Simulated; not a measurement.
# interstitial C in Zn: molecular dynamics, part 2 of 3

The plan is to see whether the interstitial stays in its void or moves on. The start is relaxed first. Runs: 70 steps of 1 fs at constant energy, with velocities drawn for 1200 K; 110 steps of 1 fs at constant energy, with velocities drawn for 840 K. The host cell (hcp) has 12 atoms; the extra atom is the last.

DFT PBE, plane waves, PAW, scalar-relativistic, no spin polarisation. Earlier steps stand in the parts before.

**5. Frames and traces**

One step in 3; energies are changes from step 0; msd is the mean square displacement from the start, the centre of mass held:

```
time (fs)  T (K)  potential energy change (meV/atom)  total energy change (meV/atom)  msd Zn (Å²)  msd C (Å²)
      0.0   1200                                 0.0                            0.00        0.000       0.000
      3.0   1185                                 1.8                            0.00        0.000       0.003
      6.0   1142                                 7.0                            0.01        0.001       0.011
      9.0   1078                                14.5                            0.02        0.003       0.023
     12.0   1007                                23.0                            0.03        0.006       0.034
     15.0    941                                30.9                            0.04        0.009       0.041
     18.0    889                                37.1                            0.04        0.012       0.043
     21.0    852                                41.6                            0.03        0.016       0.040
     24.0    824                                44.9                            0.03        0.021       0.032
     27.0    796                                48.2                            0.02        0.026       0.022
     30.0    762                                52.3                            0.02        0.031       0.012
     33.0    719                                57.4                            0.02        0.036       0.006
     36.0    669                                63.4                            0.03        0.041       0.004
     39.0    616                                69.8                            0.03        0.047       0.006
     42.0    564                                75.9                            0.04        0.052       0.013
     45.0    520                                81.1                            0.04        0.057       0.022
     48.0    488                                85.0                            0.04        0.062       0.032
     51.0    471                                87.1                            0.04        0.067       0.042
     54.0    468                                87.4                            0.04        0.072       0.051
     57.0    477                                86.3                            0.04        0.077       0.057
     60.0    494                                84.3                            0.03        0.081       0.061
     63.0    516                                81.7                            0.03        0.086       0.061
     66.0    540                                78.8                            0.03        0.090       0.058
     69.0    567                                75.6                            0.03        0.094       0.052
     70.0    576                                74.4                            0.03        0.096       0.049
```

time (fs), T (K) and a bar:
```
      0.0       1200 ##############################
      3.0       1185 #############################
      6.0       1142 ############################
      9.0       1078 #########################
     12.0       1007 ######################
     15.0        941 ###################
     18.0        889 #################
     21.0        852 ################
     24.0        824 ###############
     27.0        796 #############
     30.0        762 ############
     33.0        719 ##########
     37.0        651 ########
     40.0        598 #####
     43.0        549 ###
     46.0        508 ##
     49.0        481 #
     52.0        468 
     55.0        469 
     58.0        482 #
     61.0        501 #
     64.0        523 ##
     67.0        548 ###
     70.0        576 ####
```

**6. Frames from the trajectory**

Extended XYZ, with forces in eV/Å:

```xyz
13
Lattice="5.320 0.000 0.000 -3.990 6.911 0.000 0.000 0.000 4.937" Properties=species:S:1:pos:R:3:forces:R:3 pbc="T T T" time_fs=9.0 T=1078 dE=0.1888
Zn    0.085    0.197   -0.015   -0.004   -0.504    0.007
Zn   -0.058    1.533    2.593    0.023   -0.072    0.212
Zn   -1.254    2.337    0.333    0.036    0.002   -0.306
Zn   -1.382    3.665    2.693   -0.255    0.118    0.221
Zn   -2.546    4.522    0.068   -0.252    0.235   -0.001
Zn   -2.695    6.234    2.591    0.661    0.195    0.660
Zn    2.765    0.134   -0.309   -0.100    0.120    0.014
Zn    2.583    1.515    2.232   -0.189    0.066    0.095
Zn    1.372    2.314   -0.089    0.188    0.138   -0.171
Zn    1.222    3.667    2.471    0.208   -0.005    0.215
Zn    0.003    4.542   -0.184    0.251    0.210    0.253
Zn   -0.144    6.226    2.400   -0.273    0.008    0.216
C     1.351    5.415    1.377   -0.293   -0.511   -1.416
13
Lattice="5.320 0.000 0.000 -3.990 6.911 0.000 0.000 0.000 4.937" Properties=species:S:1:pos:R:3:forces:R:3 pbc="T T T" time_fs=18.0 T=889 dE=0.4829
Zn    0.096    0.249    0.042   -0.065   -0.878   -0.096
Zn   -0.056    1.543    2.609    0.017   -0.228    0.408
Zn   -1.279    2.346    0.387    0.081   -0.064   -0.645
Zn   -1.348    3.673    2.625   -0.492    0.288    0.458
Zn   -2.548    4.503    0.079   -0.308    0.354   -0.089
Zn   -2.719    6.275    2.570    1.037    0.294    1.063
Zn    2.790    0.082   -0.326   -0.196    0.252    0.089
Zn    2.615    1.513    2.276   -0.372    0.134    0.217
Zn    1.363    2.304   -0.059    0.360    0.248   -0.330
Zn    1.194    3.627    2.413    0.470    0.135    0.372
Zn    0.013    4.528   -0.212    0.244    0.243    0.231
Zn   -0.171    6.242    2.371   -0.183   -0.115    0.185
C     1.364    5.412    1.434   -0.595   -0.664   -1.864
13
Lattice="5.320 0.000 0.000 -3.990 6.911 0.000 0.000 0.000 4.937" Properties=species:S:1:pos:R:3:forces:R:3 pbc="T T T" time_fs=26.0 T=806 dE=0.6119
Zn    0.105    0.286    0.092   -0.130   -1.102   -0.210
Zn   -0.054    1.549    2.627   -0.035   -0.408    0.569
Zn   -1.301    2.353    0.429    0.134   -0.186   -0.955
Zn   -1.322    3.683    2.569   -0.669    0.459    0.716
Zn   -2.553    4.490    0.088   -0.199    0.400   -0.249
Zn   -2.731    6.314    2.561    0.497   -0.168    0.693
Zn    2.810    0.038   -0.340   -0.266    0.382    0.182
Zn    2.639    1.513    2.317   -0.506    0.216    0.322
Zn    1.359    2.298   -0.037    0.487    0.270   -0.486
Zn    1.174    3.593    2.365    0.696    0.359    0.484
Zn    0.024    4.519   -0.235    0.148    0.229    0.140
Zn   -0.196    6.255    2.346    0.202   -0.340    0.026
C     1.346    5.377    1.388   -0.360   -0.110   -1.232
13
Lattice="5.320 0.000 0.000 -3.990 6.911 0.000 0.000 0.000 4.937" Properties=species:S:1:pos:R:3:forces:R:3 pbc="T T T" time_fs=35.0 T=686 dE=0.7975
Zn    0.113    0.315    0.145   -0.193   -1.214   -0.323
Zn   -0.052    1.552    2.654   -0.140   -0.548    0.705
Zn   -1.325    2.359    0.465    0.199   -0.362   -1.239
Zn   -1.301    3.699    2.514   -0.789    0.625    1.007
Zn   -2.560    4.480    0.096    0.093    0.372   -0.487
Zn   -2.740    6.356    2.559   -0.163   -0.758    0.188
Zn    2.829   -0.006   -0.354   -0.321    0.517    0.282
Zn    2.660    1.516    2.367   -0.580    0.325    0.398
Zn    1.360    2.294   -0.017    0.569    0.204   -0.651
Zn    1.159    3.559    2.316    0.890    0.709    0.537
Zn    0.038    4.510   -0.259   -0.093    0.136   -0.093
Zn   -0.223    6.266    2.319    0.628   -0.586   -0.164
C     1.304    5.332    1.265   -0.101    0.579   -0.159
13
Lattice="5.320 0.000 0.000 -3.990 6.911 0.000 0.000 0.000 4.937" Properties=species:S:1:pos:R:3:forces:R:3 pbc="T T T" time_fs=44.0 T=534 dE=1.0338
Zn    0.120    0.331    0.195   -0.213   -1.109   -0.432
Zn   -0.052    1.548    2.689   -0.265   -0.497    0.772
Zn   -1.345    2.360    0.486    0.263   -0.510   -1.367
Zn   -1.290    3.723    2.471   -0.808    0.683    1.199
Zn   -2.566    4.474    0.097    0.380    0.319   -0.624
Zn   -2.750    6.389    2.560   -0.369   -1.056   -0.018
Zn    2.844   -0.044   -0.365   -0.347    0.616    0.344
Zn    2.675    1.522    2.422   -0.555    0.414    0.407
Zn    1.368    2.292   -0.004    0.560    0.075   -0.768
Zn    1.155    3.534    2.274    0.949    1.050    0.485
Zn    0.050    4.503   -0.285   -0.478   -0.088   -0.491
Zn   -0.242    6.270    2.289    0.799   -0.689   -0.256
C     1.255    5.322    1.130    0.084    0.793    0.750
13
Lattice="5.320 0.000 0.000 -3.990 6.911 0.000 0.000 0.000 4.937" Properties=species:S:1:pos:R:3:forces:R:3 pbc="T T T" time_fs=52.0 T=468 dE=1.1360
Zn    0.123    0.333    0.235   -0.168   -0.760   -0.576
Zn   -0.054    1.540    2.728   -0.356   -0.269    0.759
Zn   -1.361    2.356    0.492    0.321   -0.568   -1.318
Zn   -1.287    3.751    2.445   -0.752    0.590    1.221
Zn   -2.568    4.473    0.092    0.386    0.336   -0.566
Zn   -2.762    6.408    2.561   -0.304   -1.166   -0.053
Zn    2.855   -0.072   -0.371   -0.344    0.663    0.348
Zn    2.682    1.532    2.475   -0.469    0.440    0.364
Zn    1.381    2.292   -0.001    0.476   -0.038   -0.811
Zn    1.161    3.521    2.241    0.859    1.183    0.426
Zn    0.057    4.496   -0.312   -0.693   -0.299   -0.728
Zn   -0.251    6.266    2.261    0.713   -0.618   -0.208
C     1.216    5.354    1.048    0.332    0.507    1.143
13
Lattice="5.320 0.000 0.000 -3.990 6.911 0.000 0.000 0.000 4.937" Properties=species:S:1:pos:R:3:forces:R:3 pbc="T T T" time_fs=61.0 T=501 dE=1.0849
Zn    0.126    0.328    0.273   -0.044   -0.110   -0.819
Zn   -0.061    1.528    2.780   -0.405    0.092    0.661
Zn   -1.376    2.346    0.483    0.381   -0.527   -1.101
Zn   -1.293    3.788    2.429   -0.650    0.328    1.073
Zn   -2.566    4.474    0.081    0.174    0.399   -0.418
Zn   -2.779    6.416    2.561   -0.110   -1.191   -0.029
Zn    2.862   -0.096   -0.373   -0.316    0.664    0.293
Zn    2.686    1.548    2.538   -0.343    0.400    0.260
Zn    1.400    2.290   -0.006    0.331   -0.104   -0.777
Zn    1.176    3.520    2.209    0.640    1.116    0.394
Zn    0.057    4.485   -0.351   -0.511   -0.314   -0.541
Zn   -0.253    6.256    2.226    0.384   -0.365    0.010
C     1.192    5.418    1.023    0.468   -0.388    0.993
13
Lattice="5.320 0.000 0.000 -3.990 6.911 0.000 0.000 0.000 4.937" Properties=species:S:1:pos:R:3:forces:R:3 pbc="T T T" time_fs=70.0 T=576 dE=0.9678
Zn    0.128    0.321    0.302    0.062    0.337   -0.973
Zn   -0.072    1.518    2.840   -0.377    0.402    0.469
Zn   -1.385    2.329    0.462    0.421   -0.402   -0.773
Zn   -1.306    3.830    2.425   -0.544   -0.020    0.808
Zn   -2.562    4.481    0.064    0.009    0.420   -0.322
Zn   -2.797    6.410    2.560    0.125   -1.090    0.049
Zn    2.866   -0.112   -0.373   -0.287    0.619    0.211
Zn    2.685    1.569    2.605   -0.235    0.297    0.081
Zn    1.424    2.288   -0.021    0.171   -0.103   -0.642
Zn    1.200    3.533    2.182    0.378    0.884    0.379
Zn    0.051    4.471   -0.396   -0.167   -0.176   -0.123
Zn   -0.251    6.241    2.192   -0.082    0.009    0.308
C     1.199    5.456    1.061    0.526   -1.178    0.529
```

On run 1: The temperature starts at 1200 K and averages 533 K in the second half, where it ranges from 467 to 686 K; a mean near half the start is what vibrations about a minimum give, since they share energy equally between motion and strain. The total energy strays from its start by at most 0.04 meV/atom, under 0.1 % of the mean kinetic energy, so a step of 1 fs is short enough over this time. The interstitial C13 strays up to 0.25 Å from where this run began and ends 0.22 Å from it (the host's drift taken out), so it has kept its site.

**7. Run 2**

110 steps of 1 fs at constant energy, with velocities drawn for 840 K, starting from the last frame of an earlier run, with new velocities.

File input.yaml:

```yaml
crystal:
  lattice:
    - [5.32, 0.0, 0.0]
    - [-3.99, 6.910883, 0.0]
    - [0.0, 0.0, 4.93696]
  atoms:
    - { symbol: Zn, position: [0.05878167, 0.04641919, 0.06109675] }
    - { symbol: Zn, position: [0.15112581, 0.21960021, 0.57530783] }
    - { symbol: Zn, position: [-0.00760262, 0.33706654, 0.09351744] }
    - { symbol: Zn, position: [0.17009143, 0.55421315, 0.49121677] }
    - { symbol: Zn, position: [0.00474789, 0.64839516, 0.01300043] }
    - { symbol: Zn, position: [0.16989619, 0.92751997, 0.5186084] }
    - { symbol: Zn, position: [0.52660273, -0.01626215, -0.0755391] }
    - { symbol: Zn, position: [0.67491223, 0.22703266, 0.52763126] }
    - { symbol: Zn, position: [0.51588824, 0.33106464, -0.00422157] }
    - { symbol: Zn, position: [0.60892538, 0.51119238, 0.44197499] }
    - { symbol: Zn, position: [0.49479885, 0.64691174, -0.08015098] }
    - { symbol: Zn, position: [0.6301134, 0.90309498, 0.44407017] }
    - { symbol: C, position: [0.81750798, 0.78953957, 0.21482108] }
basis:
  ecutwfc: 420.0
kpoints:
  mp_grid: { grid: [2, 2, 2] }
hamiltonian:
  xc: pbe
scf:
  occupations: { method: fermi_dirac, width: 0.1 }
  lower_state_search: "off"
md:
  timestep: 1
  n_steps: 110
  ensemble: nve
  temperature: 840.0
  initial_velocities: maxwell_boltzmann
  seed: 40900
```

Started as:

```bash
> dft run input.yaml --threads 1 --pin off --max-ram 3072MiB --backend cpu --events-out ev --progress --plain --runs-dir out
```

The log of the run, shortened:

```text
Warning: md: disabling space-group detection — thermal motion breaks the input geometry's symmetry, so no spatial operation reduces the k-mesh or symmetrises the density; time reversal is kept, so that k and −k are solved as one point where they differ and the mesh holds both, and exact [...]
Warning: RAYON_NUM_THREADS=1 ignored (pool sized by the plan → 1); use --threads N
[...]
Pseudopotentials: kind: paw
Pseudopotential: Zn, paw, valence charge 12, recommended cutoff 420 eV (normal), Zn.paw
Pseudopotential: C, paw, valence charge 4, recommended cutoff 420 eV (normal), C.paw
[...]
md step    16: t =    16.00 fs  T =   788.4 K  F+E_penalty+E_count = -40075.53158985 eV  E_kin = 1.222838 eV  conserved = -40074.30875197 eV  (2 SCF iters)
[...]
md step    24: t =    24.00 fs  T =   819.6 K  F+E_penalty+E_count = -40075.58016649 eV  E_kin = 1.271231 eV  conserved = -40074.30893567 eV  (3 SCF iters)
[...]
md step    32: t =    32.00 fs  T =   729.0 K  F+E_penalty+E_count = -40075.43936362 eV  E_kin = 1.130719 eV  conserved = -40074.30864494 eV  (3 SCF iters)
md step    33: t =    33.00 fs  T =   715.5 K  F+E_penalty+E_count = -40075.41839894 eV  E_kin = 1.109810 eV  conserved = -40074.30858869 eV  (3 SCF iters)
```

**8. The output, continued: dynamics from the last frame of the run before**

Output, continued, shortened:

```text
md step    34: t =    34.00 fs  T =   703.3 K  F+E_penalty+E_count = -40075.39944351 eV  E_kin = 1.090907 eV  conserved = -40074.30853639 eV  (3 SCF iters)
[...]
md step    53: t =    53.00 fs  T =   770.0 K  F+E_penalty+E_count = -40075.50318864 eV  E_kin = 1.194316 eV  conserved = -40074.30887310 eV  (3 SCF iters)
[...]
  atom   4  Zn     0.68566398    -0.26382008    -0.53405062
  atom   5  Zn    -0.39598910     0.12598514     1.39019331
  atom   6  Zn     0.53888835     1.07267754    -0.08888803
  atom   7  Zn     0.47359167    -0.51553224    -0.12737459
  atom   8  Zn    -0.60116259     0.41508006    -0.29410110
[...]
--- MD trajectory: 110 steps, t = 0.0 → 110.0 fs ---
  final state: T = 706.4 K   F+E_penalty+E_count = -40075.40440189 eV   E_kin = 1.095741 eV
  conserved energy: peak-to-peak 5.052e-4 eV (3.886e-5 eV/atom) over 110.0 fs
```

It took 9.8 min on 1 thread of Intel Xeon Platinum 8488C (Sapphire Rapids), shared host; peak memory 0.61 GiB.

**9. The trajectory**

One step in 5; energies are changes from step 0; msd is the mean square displacement from the start, the centre of mass held:

```
time (fs)  T (K)  potential energy change (meV/atom)  total energy change (meV/atom)  msd C (Å²)  msd Zn (Å²)
      0.0    840                                 0.0                            0.00       0.000        0.000
      5.0    770                                 8.3                            0.02       0.003        0.001
     10.0    744                                11.4                            0.03       0.011        0.003
     15.0    779                                 7.3                            0.01       0.029        0.006
     20.0    819                                 2.5                           -0.01       0.067        0.010
     25.0    814                                 3.1                           -0.01       0.131        0.015
     30.0    758                                 9.8                            0.00       0.210        0.021
     35.0    693                                17.6                            0.02       0.283        0.028
     40.0    680                                19.2                            0.03       0.325        0.036
     45.0    721                                14.2                            0.01       0.331        0.045
     50.0    762                                 9.3                            0.00       0.311        0.055
     55.0    766                                 8.9                           -0.01       0.281        0.065
     60.0    723                                14.0                            0.00       0.250        0.076
     65.0    643                                23.6                            0.01       0.226        0.087
     70.0    559                                33.5                            0.02       0.208        0.097
     75.0    519                                38.4                            0.02       0.197        0.107
     80.0    534                                36.6                            0.01       0.192        0.117
     85.0    572                                32.0                            0.00       0.201        0.125
     90.0    599                                28.7                            0.00       0.226        0.132
     95.0    603                                28.3                            0.00       0.264        0.137
    100.0    598                                28.9                            0.02       0.301        0.142
    105.0    626                                25.5                            0.02       0.319        0.146
    110.0    706                                15.9                            0.01       0.306        0.149
```

time (fs), T (K) and a bar:
```
      0.0        840 ##############################
      5.0        770 #######################
     10.0        744 #####################
     14.0        769 #######################
     19.0        814 ############################
     24.0        820 ############################
     29.0        771 ########################
     33.0        715 ##################
     38.0        677 ###############
     43.0        701 #################
     48.0        749 #####################
     53.0        770 #######################
     57.0        754 ######################
     62.0        694 ################
     67.0        607 ########
     72.0        536 ##
     77.0        519 
     81.0        541 ##
     86.0        579 ######
     91.0        602 ########
     96.0        601 ########
    100.0        598 #######
    105.0        626 ##########
    110.0        706 ##################
```

[end of part 2 of 3]
